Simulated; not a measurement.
# A two-dimensional sheet of C of the honeycomb type: a line through an energy map, part 2 of 2

One line of a two-coordinate grid on a two-dimensional sheet of C of the honeycomb type (2 atoms in the cell): buckling: height of C1 above C2 is varied, at lattice constant a of the sheet (both vectors scaled alike) = 2.346 Å.

DFT PBE+D3(BJ), scalar-relativistic, plane waves, PAW.

## (6) The run at (2.346 Å, 0.571 Å)

input.yaml

```yaml
crystal:
  lattice:
    - [2.346, 0.0, 0.0]
    - [-1.173, 2.0316955973, 0.0]
    - [0.0, 0.0, 28.0]
  atoms:
    - { symbol: C, position: [0.3333333333, 0.6666666667, 0.5101964286] }
    - { symbol: C, position: [0.6666666667, 0.3333333333, 0.4898035714] }
  periodic: [true, true, false]
basis:
  ecutwfc: 420
kpoints:
  mp_grid: { grid: [21, 21, 1] }
hamiltonian:
  xc: pbe
  pseudopotentials: { kind: paw, paw: { folder: soft_1 } }
  dispersion: d3bj
scf:
  occupations: { method: gaussian, width: 0.1 }
output:
  forces: true
  stress: true
  eigenvalues: true
  write_density: true
  write_potential: true
  elf: true
  volumetric_format: npy
```

On the command line:

```console
$ dft run input.yaml --threads 1 --pin off --max-ram 3072MiB --backend cpu --events-out ev --progress --plain --runs-dir out
```

What it wrote:

```text
[... 29 lines left out ...]
SCF 1 converged in 7 iterations: F = -498.917870 eV  dr2 = 2.35e-9
SCF converged after 7 iterations
Free energy (F): -498.917870 eV
Harris-Foulkes:  -498.917870 eV  (|F-HF|=2.28e-9)
Internal energy: -498.917143 eV  (E = F + TS)
E sigma→0 (E₀):  -498.917507 eV
Entropy (-TS):   -0.000727 eV (-0.364 meV/atom)
Fermi energy:    -3.993391 eV
--- Per-component energies (eV) ---
  E_band       = -96.876068
  E_kinetic    = 175.979691
  E_local      = -7918.826808  (includes V_loc(G=0)·N_el)
  E_nonlocal   = 48.702384
  E_hartree    = 3863.986059
  E_xc         = -93.848918
  E_vxc        = -115.561632  (∫ρ·V_xc dr)
  E_paw        = -199.741779  (= ΣΔE_a)
  E_vpaw       = -15.144504  (= ΣTr[D̂ρ^β])
  E_aug_tail   = 0.000039  (compensation charges beyond the density's cutoff)
  E_ewald      = 3624.999479
  E_disp       = -0.167289  (pairwise vdW)
  E_smearing   = -0.000727  (= −TS)
  E_closure    = -0.000000  (closes the sum)
  Σ components = -498.917870   (vs F -498.917870, Δ=0.00e0)
--- Forces (eV/Å), atoms counted from 1 ---
  atom   1  C      0.00000000     0.00000000   -10.03229035
  atom   2  C      0.00000000    -0.00000000    10.03229035
  max |Σ_I F_I| component: 5.55e-17 eV/Å
--- 2D stress c σ (N/m, compression-positive) ---
       22.215614      -0.000000       0.000000
       -0.000000      22.215614       0.000000
        0.000000       0.000000       0.000000
  P = ½ c Tr σ = 22.2156 N/m
--- Band table (eV; the first three rows and the last of 48) ---
  k-point 0: bands = ["-23.6516", "-12.0566", "-3.9386", "-3.9386", "-3.3232", "-0.2297 (-0.2349°)", "0.1445", "0.4914"]
  k-point 1: bands = ["-23.5898", "-11.9912", "-4.2229", "-4.0805", "-3.2671", "-0.1472 (-0.1525°)", "0.2246", "0.5739"]
  k-point 2: bands = ["-23.4047", "-11.7965", "-5.0072", "-4.4636", "-3.1031", "0.0990 (0.0939°)", "0.4640", "0.8210"]
  k-point 47: bands = ["-15.5417", "-15.5417", "-13.1963", "-4.3822", "-4.3822", "3.6899", "9.7759", "9.7759"]
  ° read free of the cell's end (the report's vacuum.weakly_bound_levels)
```

Wall time 6.5 s (1 thread of Arm Neoverse V1, shared host); peak memory 0.35 GiB.

Read from this run: work function 3.99 eV.

Plane-averaged electrostatic potential energy of an electron across the slab, counted from the Fermi level:

z (Å), V (eV) and a bar:
```
     7.87       3.99 ##############################
     8.17       3.99 ##############################
     8.46       3.99 ##############################
     8.75       3.99 ##############################
     9.04       3.99 ##############################
     9.33       3.99 ##############################
     9.62       3.99 ##############################
     9.92       3.99 ##############################
    10.21       3.99 ##############################
    10.50       3.99 ##############################
    10.79       3.99 ##############################
    11.08       3.99 ##############################
    11.37       3.98 ##############################
    11.67       3.96 ##############################
    11.96       3.89 ##############################
    12.25       3.70 ##############################
    12.54       3.19 #############################
    12.83       1.79 ###########################
    13.12      -2.37 ######################
    13.42     -10.64 #############
    13.71     -17.78 ####
    14.00     -21.31 
    14.29     -17.78 ####
    14.58     -10.64 #############
    14.87      -2.37 ######################
    15.17       1.79 ###########################
    15.46       3.19 #############################
    15.75       3.70 ##############################
    16.04       3.89 ##############################
    16.33       3.96 ##############################
    16.62       3.98 ##############################
    16.92       3.99 ##############################
    17.21       3.99 ##############################
    17.50       3.99 ##############################
    17.79       3.99 ##############################
    18.08       3.99 ##############################
    18.37       3.99 ##############################
    18.67       3.99 ##############################
    18.96       3.99 ##############################
    19.25       3.99 ##############################
    19.54       3.99 ##############################
    19.83       3.99 ##############################
    20.12       3.99 ##############################
```

Density in a lattice plane of the grid's cell (edges 2.35 and 28.00 Å, at 0.333 of the third edge), which holds C.

Ten even steps from ' ' (0.00 e/Å³) to '@' (1.67 e/Å³):
```
            
            
            
            
            
            
            
            
            
**++**@@%%@@
            
            
            
            
            
            
            
            
            
            
```
Columns run along the first of these edges and rows up along the second, over one cell in 6 and 20 even steps from the bottom left corner. Atoms in the plane (fractional): C at (0.67, 0.49).

ELF in the same plane.

Ten even steps from ' ' (0.00) to '@' (0.79):
```
            
            
            
            
            
            
            
            
::==--..  ..
@@**@@%%  %%
--  --%%@@%%
            
            
            
            
            
            
            
            
            
```
Columns run along the first of these edges and rows up along the second, over one cell in 6 and 20 even steps from the bottom left corner. Atoms in the plane (fractional): C at (0.67, 0.49).

Both are smooth fields of the valence electrons: close to the nuclei they are not physical.

Maxima of ELF outside the ion cores: 0.93 on the C–C line, 0.7 Å from C; 0.80 beside C, off the lines to its neighbours, 0.9 Å from C.

## (7) The run at (2.346 Å, 0.714 Å)

input.yaml

```yaml
crystal:
  lattice:
    - [2.346, 0.0, 0.0]
    - [-1.173, 2.0316955973, 0.0]
    - [0.0, 0.0, 28.0]
  atoms:
    - { symbol: C, position: [0.3333333333, 0.6666666667, 0.51275] }
    - { symbol: C, position: [0.6666666667, 0.3333333333, 0.48725] }
  periodic: [true, true, false]
basis:
  ecutwfc: 420
kpoints:
  mp_grid: { grid: [21, 21, 1] }
hamiltonian:
  xc: pbe
  pseudopotentials: { kind: paw, paw: { folder: soft_1 } }
  dispersion: d3bj
scf:
  occupations: { method: gaussian, width: 0.1 }
output:
  forces: true
  stress: true
  eigenvalues: true
```

On the command line:

```console
$ dft run input.yaml --threads 1 --pin off --max-ram 3072MiB --backend cpu --events-out ev --progress --plain --runs-dir out
```

What it wrote, cut to the lines that bear on the results:

```text
Warning: RAYON_NUM_THREADS=1 ignored (pool sized by the plan → 1); use --threads N
[...]
[... 3 set-up lines as earlier in the session ...]
[...]
Crystal: 2 atoms, lattice volume = 133.458 Å³
Basis set: ecut = 420 eV, 2529 PW (Γ), exchange–correlation on 32×32×384 points (8 copies of the dense FFT grid, shifted against one another)
Bands: 8, of which v1, the nominal top of the filled ones, is band 4 counted from 1 (3 counted from 0)
[... 2 set-up lines as earlier in the session ...]
k-points: 48 of 441
[...]
SCF iter   1: F=—  HF=-498.399476 eV  |F-HF|=—  |Δ(HF+E_count)|=         —  Δρ=3.98e-2  dr2=2.51e0  ethr=3.10e-3  ⟨swp⟩=8.8  Hψ=4045  notcnv=0
[...]
SCF iter   8: F=-497.446750 eV  HF=-497.446750 eV  |F-HF|=5.83e-9  |Δ(HF+E_count)|=   2.91e-7  Δρ=8.91e-7  dr2=4.40e-9  ethr=1.25e-9  ⟨swp⟩=13.0  Hψ=3732  notcnv=0
[...]
SCF converged after 8 iterations
Free energy (F): -497.446750 eV
[...]
E sigma→0 (E₀):  -497.442626 eV
Entropy (-TS):   -0.008247 eV (-4.123 meV/atom)
Fermi energy:    -4.660887 eV
[...]
--- Forces (eV/Å), atoms counted from 1 ---
  atom   1  C      0.00000000     0.00000000    -9.91240706
  atom   2  C     -0.00000000    -0.00000000     9.91240706
[...]
--- 2D stress c σ (N/m, compression-positive) ---
       18.367800      -0.000000       0.000000
       -0.000000      18.367800       0.000000
        0.000000       0.000000       0.000000
  P = ½ c Tr σ = 18.3678 N/m
--- Band table (eV; the first three rows and the last of 48) ---
  k-point 0: bands = ["-23.9219", "-12.5816", "-4.8111", "-3.5999", "-3.5999", "-0.4022 (-0.4044°)", "-0.0475", "0.4719"]
[...]
  ° read free of the cell's end (the report's vacuum.weakly_bound_levels)
```

Wall time 4.8 s (1 thread of Arm Neoverse V1, shared host); peak memory 0.35 GiB.

Read from this run: work function 4.66 eV.

## (8) Grid point (2.346 Å, 0.857 Å)

input.yaml, as its differences from that of step 7:

```diff
@@ -6,4 +6,4 @@
   atoms:
-    - { symbol: C, position: [0.3333333333, 0.6666666667, 0.51275] }
-    - { symbol: C, position: [0.6666666667, 0.3333333333, 0.48725] }
+    - { symbol: C, position: [0.3333333333, 0.6666666667, 0.5153035714] }
+    - { symbol: C, position: [0.6666666667, 0.3333333333, 0.4846964286] }
   periodic: [true, true, false]
```

On the command line:

```console
$ dft run input.yaml --threads 1 --pin off --max-ram 3072MiB --backend cpu --events-out ev --progress --plain --runs-dir out
```

What it wrote, cut to the lines that bear on the results:

```text
[...]
SCF converged after 8 iterations
Free energy (F): -496.118729 eV
[...]
E sigma→0 (E₀):  -496.114005 eV
Entropy (-TS):   -0.009448 eV (-4.724 meV/atom)
Fermi energy:    -5.766270 eV
[...]
--- Forces (eV/Å), atoms counted from 1 ---
  atom   1  C      0.00000000     0.00000000    -8.38436910
  atom   2  C     -0.00000000    -0.00000000     8.38436910
[...]
--- 2D stress c σ (N/m, compression-positive) ---
       11.515169      -0.000000       0.000000
       -0.000000      11.515169       0.000000
        0.000000       0.000000       0.000000
  P = ½ c Tr σ = 11.5152 N/m
--- Band table (eV; the first three rows and the last of 48) ---
  k-point 0: bands = ["-24.4092", "-13.4835", "-6.4703", "-3.5832", "-3.5832", "-0.5178 (-0.5190°)", "-0.1750", "0.4588"]
[...]
  ° read free of the cell's end (the report's vacuum.weakly_bound_levels)
```

It took 4.4 s on 1 thread of Arm Neoverse V1, shared host; peak memory 0.35 GiB.

Read from this run: work function 5.77 eV.

## (9) Changing settings: pseudopotentials.kind nc, pseudopotentials.accuracy standard, occupations.method methfessel_paxton, occupations.width 0.15, ecutwfc left out, folder left out

input.yaml

```yaml
crystal:
  lattice:
    - [2.346, 0.0, 0.0]
    - [-1.173, 2.0316955973, 0.0]
    - [0.0, 0.0, 28.0]
  atoms:
    - { symbol: C, position: [0.3333333333, 0.6666666667, 0.5153035714] }
    - { symbol: C, position: [0.6666666667, 0.3333333333, 0.4846964286] }
  periodic: [true, true, false]
kpoints:
  mp_grid: { grid: [21, 21, 1] }
hamiltonian:
  xc: pbe
  pseudopotentials: { kind: nc, accuracy: standard }
  dispersion: d3bj
scf:
  occupations: { method: methfessel_paxton, width: 0.15 }
output:
  forces: true
  eigenvalues: true
  stress: true
```

On the command line:

```console
$ dft run input.yaml --threads 1 --pin off --max-ram 3072MiB --backend cpu --events-out ev --progress --plain --runs-dir out
```

What it wrote, cut to the lines that bear on the results:

```text
Warning: RAYON_NUM_THREADS=1 ignored (pool sized by the plan → 1); use --threads N
[...]
Pseudopotentials: kind: nc
Pseudopotential: C, nc, valence charge 4, recommended cutoff 1115.666836 eV (normal), C.nc.paw (PseudoDojo's, or run here from an input of PseudoDojo's; its table is named by hamiltonian.pseudopotentials.accuracy)
[... 1 set-up line as earlier in the session ...]
[...]
Crystal: 2 atoms, lattice volume = 133.458 Å³
Basis set: ecut = 1115.666836 eV, 11265 PW (Γ), exchange–correlation on 54×54×640 points (8 copies of the dense FFT grid, shifted against one another)
Bands: 8, of which v1, the nominal top of the filled ones, is band 4 counted from 1 (3 counted from 0)
[... 2 set-up lines as earlier in the session ...]
k-points: 48 of 441
[...]
SCF converged after 6 iterations
Stability not checked: this state was not tested for a lower state beside it, because cold or Methfessel-Paxton smearing, or corrected tetrahedra, fill the levels in a way that the test cannot read (fill_not_monotonic; see scf.lower_state_search)
Free energy (F): -322.045396 eV
[...]
E sigma→0 (E₀):  -322.044549 eV
Entropy (-TS):   -0.003388 eV (-1.694 meV/atom)
Fermi energy:    -5.763192 eV
[...]
--- Forces (eV/Å), atoms counted from 1 ---
  atom   1  C      0.00000000     0.00000000    -8.41881213
  atom   2  C     -0.00000000    -0.00000000     8.41881213
[...]
--- 2D stress c σ (N/m, compression-positive) ---
       11.804615      -0.000000       0.000000
       -0.000000      11.804615       0.000000
        0.000000       0.000000       0.000000
  P = ½ c Tr σ = 11.8046 N/m
--- Band table (eV; the first three rows and the last of 48) ---
  k-point 0: bands = ["-24.4294", "-13.4751", "-6.4724", "-3.5890", "-3.5890", "-0.5176 (-0.5187°)", "-0.1737", "0.4707"]
[...]
  ° read free of the cell's end (the report's vacuum.weakly_bound_levels)
```

It took 13 s on 1 thread of Arm Neoverse V1, shared host; peak memory 0.59 GiB.

| run | ending | energy change | gap (eV) | force (eV/Å) | cycles | time |
| --- | --- | --- | --- | --- | --- | --- |
| step 8 | converged | - | 0.00 | 8.38 | 8 | 4.4 s |
| variant | converged | not comparable | 0.00 | 8.42 | 6 | 13 s |

After a change of potentials the difference of the totals has no physical meaning; the largest force goes from 8.38 to 8.42 eV/Å. The smearing and cutoff changed too. Cost: 6 SCF cycles against 8, 13 s against 4.4 s.

## (10) Grid point (2.346 Å, 1.000 Å)

input.yaml, as its differences from that of step 8:

```diff
@@ -6,4 +6,4 @@
   atoms:
-    - { symbol: C, position: [0.3333333333, 0.6666666667, 0.5153035714] }
-    - { symbol: C, position: [0.6666666667, 0.3333333333, 0.4846964286] }
+    - { symbol: C, position: [0.3333333333, 0.6666666667, 0.5178571429] }
+    - { symbol: C, position: [0.6666666667, 0.3333333333, 0.4821428571] }
   periodic: [true, true, false]
@@ -23 +23,5 @@
   eigenvalues: true
+  write_density: true
+  write_potential: true
+  elf: true
+  volumetric_format: npy
```

On the command line:

```console
$ dft run input.yaml --threads 1 --pin off --max-ram 3072MiB --backend cpu --events-out ev --progress --plain --runs-dir out
```

What it wrote, cut to the lines that bear on the results:

```text
[...]
WARN: The input density's exchange-correlation potential varies sharply where the density is thin. Do not read a vacuum level from v_tot or v_xc, or from such a field of the output density. On a cell that repeats whose density bears no net charge and no dipole along the vacuum's axis use [...]
SCF converged after 7 iterations
Free energy (F): -495.050220 eV
[...]
E sigma→0 (E₀):  -495.046117 eV
Entropy (-TS):   -0.008205 eV (-4.103 meV/atom)
Fermi energy:    -6.434305 eV
[...]
--- Forces (eV/Å), atoms counted from 1 ---
  atom   1  C      0.00000000     0.00000000    -6.46210116
  atom   2  C     -0.00000000    -0.00000000     6.46210116
[...]
--- 2D stress c σ (N/m, compression-positive) ---
        5.232294      -0.000000       0.000000
       -0.000000       5.232294       0.000000
        0.000000       0.000000       0.000000
  P = ½ c Tr σ = 5.2323 N/m
--- Band table (eV; the first three rows and the last of 48) ---
  k-point 0: bands = ["-24.5073", "-14.1958", "-7.7080", "-3.3048", "-3.3048", "-0.5535 (-0.5544°)", "-0.2123", "0.4476"]
[...]
  ° read free of the cell's end (the report's vacuum.weakly_bound_levels)
```

It took 5.8 s on 1 thread of Arm Neoverse V1, shared host; peak memory 0.35 GiB.

This gives work function 6.43 eV.

## (11) What came out

What follows sums up all 2 parts.

```
buckling: height of C1 above C2 (Å)  step  energy (meV/atom)  slope (meV/atom per Å)  work function of the top face (eV)
                              0.000     3                  0                       0                                3.78
                              0.143     4                 81                    1138                                3.84
                              0.286     5                330                    2362                                3.98
                              0.429     –                762                    3696                                4.17
                              0.571     6               1382                    5016                                3.99
                              0.714     7               2118                    4956                                4.66
                              0.857     8               2782                    4192                                5.77
                              1.000    10               3316                    3231                                6.43
```

Energies count from the lowest point of the line. Rows without a step come from runs not printed here or follow by symmetry. Slopes come from the forces (and the stress, where the cell changes), not from differences of energies.

| run | outcome |
| --- | --- |
| step 9, run with pseudopotentials.kind nc, pseudopotentials.accuracy standard, occupations.method methfessel_paxton, occupations.width 0.15, ecutwfc left out, folder left out (against step 8) | converged; the largest force goes from 8.38 to 8.42 eV/Å |

Along this line the energy keeps falling to 0.000 Å, the edge of the range. The highest point computed, at 1.000 Å, lies 3316 meV/atom above the lowest. This is one cut through a surface in two coordinates; the map's lowest point lies off it.
